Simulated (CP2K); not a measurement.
# B3N3H6 (SMILES B1NBNBN1) at BLYP-D3(BJ)/DZVP-MOLOPT-SR-GTH (core potential)

What is the energy change on altering one bond length of B3N3H6 at BLYP-D3(BJ)/DZVP-MOLOPT-SR-GTH (core potential)? 

The calculation is run with CP2K 2026.2.

### 1 The molecule

B3N3H6: 12 atoms, total charge 0, spin state singlet. SMILES: `B1NBNBN1`. The coordinates come from a PBE0-D4/def2-TZVP relaxation. This is one conformer, not always the lowest.

Bond lengths: B1–N2 1.425 Å, N2–B3 1.425 Å, B3–N4 1.425 Å, N4–B5 1.425 Å, B1–N6 1.425 Å, B5–N6 1.425 Å, B1–H7 1.197 Å, N2–H8 1.006 Å, B3–H9 1.197 Å, N4–H10 1.006 Å, B5–H11 1.197 Å, N6–H12 1.006 Å. Some angles: B1–N2–B3 122.9°, N2–B1–N6 117.1°, N2–B3–N4 117.1°, B3–N4–B5 122.9°, N4–B5–N6 117.1°, B1–N6–B5 122.9°, B1–N2–H8 118.6°, B3–N2–H8 118.6°, N2–B1–H7 121.4°, N6–B1–H7 121.4°.

### 2 A single-point energy at BLYP-D3(BJ)/DZVP-MOLOPT-SR-GTH (core potential)

The input, run.inp:

```
&FORCE_EVAL
    METHOD QUICKSTEP
    &DFT
        BASIS_SET_FILE_NAME BASIS_MOLOPT
        POTENTIAL_FILE_NAME GTH_POTENTIALS
        CHARGE 0
        MULTIPLICITY 1
        ! Quickstep
        &QS
            METHOD GPW
            EPS_DEFAULT 1.0E-10
        &END QS
        &MGRID
            CUTOFF 400
            REL_CUTOFF 50
            NGRIDS 4
        &END MGRID
        &POISSON
            PERIODIC NONE
            POISSON_SOLVER MULTIPOLE
        &END POISSON
        &SCF
            SCF_GUESS ATOMIC
            EPS_SCF 1.0E-06
            MAX_SCF 150
            ADDED_MOS 5
            &DIAGONALIZATION
                ALGORITHM STANDARD
            &END DIAGONALIZATION
            &MIXING
                METHOD BROYDEN_MIXING
                ALPHA 0.2
                NBUFFER 4
            &END MIXING
        &END SCF
        ! exchange and correlation
        &XC
            &XC_FUNCTIONAL BLYP
            &END XC_FUNCTIONAL
            &VDW_POTENTIAL
                POTENTIAL_TYPE PAIR_POTENTIAL
                &PAIR_POTENTIAL
                    TYPE DFTD3(BJ)
                    PARAMETER_FILE_NAME dftd3.dat
                    REFERENCE_FUNCTIONAL BLYP
                    R_CUTOFF 15
                &END PAIR_POTENTIAL
            &END VDW_POTENTIAL
        &END XC
        ! extra output
        &PRINT
            &MOMENTS
                PERIODIC F
                REFERENCE COM
                MAX_MOMENT 1
            &END MOMENTS
            &MO ON
                ENERGIES T
                OCCUPATION_NUMBERS T
                NDIGITS 6
                &EACH
                    QS_SCF 0
                &END EACH
                ADD_LAST NUMERIC
            &END MO
            &HIRSHFELD OFF
            &END HIRSHFELD
        &END PRINT
    &END DFT
    &SUBSYS
        &CELL
            ABC [angstrom] 11.4 11.3 10.2
            PERIODIC NONE
        &END CELL
        &COORD
            UNIT bohr
            B     -1.3711853    -2.3115508     0.4793479
            N      0.9905377    -1.8077309     1.6692329
            B      2.3907303     0.4509076     1.2386966
            N      1.3321813     2.2458639    -0.4656852
            B     -1.0195639     1.8606810    -1.7180256
            N     -2.3227758    -0.4380763    -1.2034532
            H     -2.5074587    -4.2272418     0.8765117
            H      1.7004701    -3.1033838     2.8655051
            H      4.3720137     0.8245442     2.2651769
            H      2.2869655     3.8554381    -0.7994864
            H     -1.8644416     3.4026031    -3.1418587
            H     -3.9874733    -0.7520354    -2.0659998
        &END COORD
        &TOPOLOGY
            &CENTER_COORDINATES
            &END CENTER_COORDINATES
        &END TOPOLOGY
        &KIND B
            BASIS_SET DZVP-MOLOPT-SR-GTH-q3
            POTENTIAL GTH-BLYP-q3
        &END KIND
        &KIND N
            BASIS_SET DZVP-MOLOPT-SR-GTH-q5
            POTENTIAL GTH-BLYP-q5
        &END KIND
        &KIND H
            BASIS_SET DZVP-MOLOPT-SR-GTH-q1
            POTENTIAL GTH-BLYP-q1
        &END KIND
    &END SUBSYS
&END FORCE_EVAL
&GLOBAL
    PROJECT_NAME run
    RUN_TYPE ENERGY
    PRINT_LEVEL MEDIUM
&END GLOBAL
```

Started as:

```console
$ OMP_NUM_THREADS=1 cp2k.psmp -i run.inp -o run.out
```

The program printed, cut to the lines that bear on the results:

```text
CP2K| version string:                                       CP2K version 2026.2
[...]
 GLOBAL| Method name                                                        CP2K
[...]
 GLOBAL| Run type                                                         ENERGY
[...]
 DFT| Spin restricted Kohn-Sham (RKS) calculation                            RKS
 DFT| Multiplicity                                                             1
[...]
 DFT| Charge                                                                   0
[...]
 FUNCTIONAL| BECKE88:
 FUNCTIONAL| LYP:
[...]
 QS| Method:                                                                 GPW
[...]
 QS| Density cutoff [a.u.]:                                                200.0
[...]
 QS| Relative density cutoff [a.u.]:                                        25.0
[...]
                             - Atoms:                                         12
[...]
                             - Spherical basis functions:                    108
[...]
 Number of electrons:                                                         30
[...]
     1 NoMix/Diag. 0.20E+00    2.4     1.16640611       -41.0630463806 -4.11E+01
[...]
    29 Broy./Diag. 0.20E+00    3.4     0.00000065       -41.9834655813 -7.07E-07
  *** SCF run converged in    29 steps ***
[...]
  Overlap energy of the core charge distribution:               0.00001017360304
  Self energy of the core charge distribution:               -101.21759849640179
  Core Hamiltonian energy:                                     31.63876594036289
  Hartree energy:                                              40.61060652338760
  Exchange-correlation energy:                                -12.99486667579451
  Dispersion energy:                                           -0.02038304644579
  Total energy:                                               -41.98346558128856
[...]
                     Mulliken Population Analysis
 #  Atom  Element  Kind  Atomic population                           Net charge
       1     B        1          3.090035                             -0.090035
       2     N        2          5.064048                             -0.064048
       3     B        1          3.090533                             -0.090533
       4     N        2          5.063760                             -0.063760
       5     B        1          3.089858                             -0.089858
       6     N        2          5.064022                             -0.064022
       7     H        3          0.945725                              0.054275
       8     H        3          0.900212                              0.099788
       9     H        3          0.945622                              0.054378
      10     H        3          0.900318                              0.099682
      11     H        3          0.945640                              0.054360
      12     H        3          0.900228                              0.099772
[...]
  Dipole moment [Debye]
    X= -0.4544495E-02 Y=  0.4463430E-02 Z=  0.3953157E-02  Total=      0.0074968
 ENERGY| Total FORCE_EVAL ( QS ) energy [hartree]            -41.983465581288556
[...]
```

Run time: 1.7 min. Hardware: 1 thread of Intel Xeon at 2.70GHz, shared host; peak memory 1.5 GiB.

### 3 The distorted shape

The input, molecule.xyz:

```xyz
12

B     -0.424937    -0.716319     0.148569
N      0.824833    -0.449709     0.778229
B      1.565783     0.745511     0.550399
N      1.005623     1.695361    -0.351521
B     -0.238867     1.491531    -1.014231
N     -0.928497     0.275081    -0.741931
H     -1.326890    -2.236960     0.463830
H      1.200513    -1.135339     1.411269
H      2.614233     0.943231     1.093589
H      1.510873     2.547111    -0.528161
H     -0.685957     2.307481    -1.767691
H     -1.809417     0.108941    -1.198371
```

The input, calc.inp:

```
&GLOBAL
 PROJECT_NAME calc
 RUN_TYPE ENERGY
 PRINT_LEVEL MEDIUM
&END

&FORCE_EVAL
 METHOD QS
 &DFT
  BASIS_SET_FILE_NAME BASIS_MOLOPT
  POTENTIAL_FILE_NAME GTH_POTENTIALS
  CHARGE 0
  MULTIPLICITY 1
  &QS
   METHOD GPW
   EPS_DEFAULT 1.0E-10
  &END
  &MGRID
   CUTOFF 400
   REL_CUTOFF 50
   NGRIDS 4
  &END
  &POISSON
   PERIODIC NONE
   POISSON_SOLVER MULTIPOLE
  &END
  &SCF
   SCF_GUESS ATOMIC
   EPS_SCF 1.0E-06
   MAX_SCF 80
   ADDED_MOS 5
   &DIAGONALIZATION
    ALGORITHM STANDARD
   &END
   &MIXING
    METHOD PULAY_MIXING
    ALPHA 0.2
    NBUFFER 4
   &END
  &END
  &XC
   &XC_FUNCTIONAL BLYP
   &END
   &VDW_POTENTIAL
    POTENTIAL_TYPE PAIR_POTENTIAL
    &PAIR_POTENTIAL
     TYPE DFTD3(BJ)
     PARAMETER_FILE_NAME dftd3.dat
     REFERENCE_FUNCTIONAL BLYP
     R_CUTOFF 15
    &END
   &END
  &END
  &PRINT
   &MOMENTS
    PERIODIC F
    REFERENCE COM
    MAX_MOMENT 1
   &END
   &MO ON
    ENERGIES T
    OCCUPATION_NUMBERS T
    NDIGITS 6
    &EACH
     QS_SCF 0
    &END
    ADD_LAST NUMERIC
   &END
   &HIRSHFELD OFF
   &END
  &END
 &END
 &SUBSYS
  &CELL
   ABC [angstrom] 11.4 11.8 10.2
   PERIODIC NONE
  &END
  &TOPOLOGY
   COORD_FILE_NAME molecule.xyz
   COORD_FILE_FORMAT XYZ
   &CENTER_COORDINATES
   &END
  &END
  &KIND B
   BASIS_SET DZVP-MOLOPT-SR-GTH-q3
   POTENTIAL GTH-BLYP-q3
  &END
  &KIND N
   BASIS_SET DZVP-MOLOPT-SR-GTH-q5
   POTENTIAL GTH-BLYP-q5
  &END
  &KIND H
   BASIS_SET DZVP-MOLOPT-SR-GTH-q1
   POTENTIAL GTH-BLYP-q1
  &END
 &END
&END
```

Started as:

```console
$ OMP_NUM_THREADS=1 cp2k.psmp calc.inp > calc.out
```

The program printed, cut to the lines that bear on the results:

```text
CP2K| version string:                                       CP2K version 2026.2
[...]
 GLOBAL| Method name                                                        CP2K
[...]
 GLOBAL| Run type                                                         ENERGY
[...]
 DFT| Spin restricted Kohn-Sham (RKS) calculation                            RKS
 DFT| Multiplicity                                                             1
[...]
 DFT| Charge                                                                   0
[...]
 FUNCTIONAL| BECKE88:
 FUNCTIONAL| LYP:
[...]
 QS| Method:                                                                 GPW
[...]
 QS| Density cutoff [a.u.]:                                                200.0
[...]
 QS| Relative density cutoff [a.u.]:                                        25.0
[...]
                             - Atoms:                                         12
[...]
                             - Spherical basis functions:                    108
[...]
 Number of electrons:                                                         30
[...]
     1 NoMix/Diag. 0.20E+00    2.9     1.15114931       -41.0087351996 -4.10E+01
[...]
    29 Pulay/Diag. 0.20E+00    3.4     0.00000091       -41.9161718318 -4.27E-07
  *** SCF run converged in    29 steps ***
[...]
  Overlap energy of the core charge distribution:               0.00000832063159
  Self energy of the core charge distribution:               -101.21759849640179
  Core Hamiltonian energy:                                     31.39861473217013
  Hartree energy:                                              40.81148674829263
  Exchange-correlation energy:                                -12.88667967724319
  Dispersion energy:                                           -0.02200345927457
  Total energy:                                               -41.91617183182520
[...]
  Dipole moment [Debye]
    X=  0.4071706E+00 Y=  0.6971319E+00 Z= -0.1402277E+00  Total=      0.8194172
 ENERGY| Total FORCE_EVAL ( QS ) energy [hartree]            -41.916171831825196
[...]
```

It took 1.8 min on 1 thread of Intel Xeon at 2.70GHz, shared host; peak memory 1.5 GiB.

### 4 Summary of results

At BLYP-D3(BJ)/DZVP-MOLOPT-SR-GTH (core potential):

| quantity | value |
| --- | --- |
| first shape: total energy | -41.98347 Eh |
| first shape: dipole moment | 0.01 D |
| first shape: HOMO energy | -6.61 eV |
| first shape: LUMO energy | -0.27 eV |
| first shape: HOMO–LUMO gap | 6.34 eV |
| first shape: dispersion energy | -53.52 kJ/mol |
| distorted shape: total energy | -41.91617 Eh |
| distorted shape: dipole moment | 0.82 D |
| distorted shape: HOMO energy | -6.30 eV |
| distorted shape: LUMO energy | -0.44 eV |
| distorted shape: HOMO–LUMO gap | 5.86 eV |
| distorted shape: dispersion energy | -57.77 kJ/mol |
| energy change with the B1–H7 bond stretched from 1.197 to 1.796 Å | 1.831 eV |

With the B1–H7 bond stretched from 1.197 to 1.796 Å the energy rises by 1.83 eV (177 kJ/mol). The first shape isn't relaxed at this level, so the change isn't measured from a minimum.
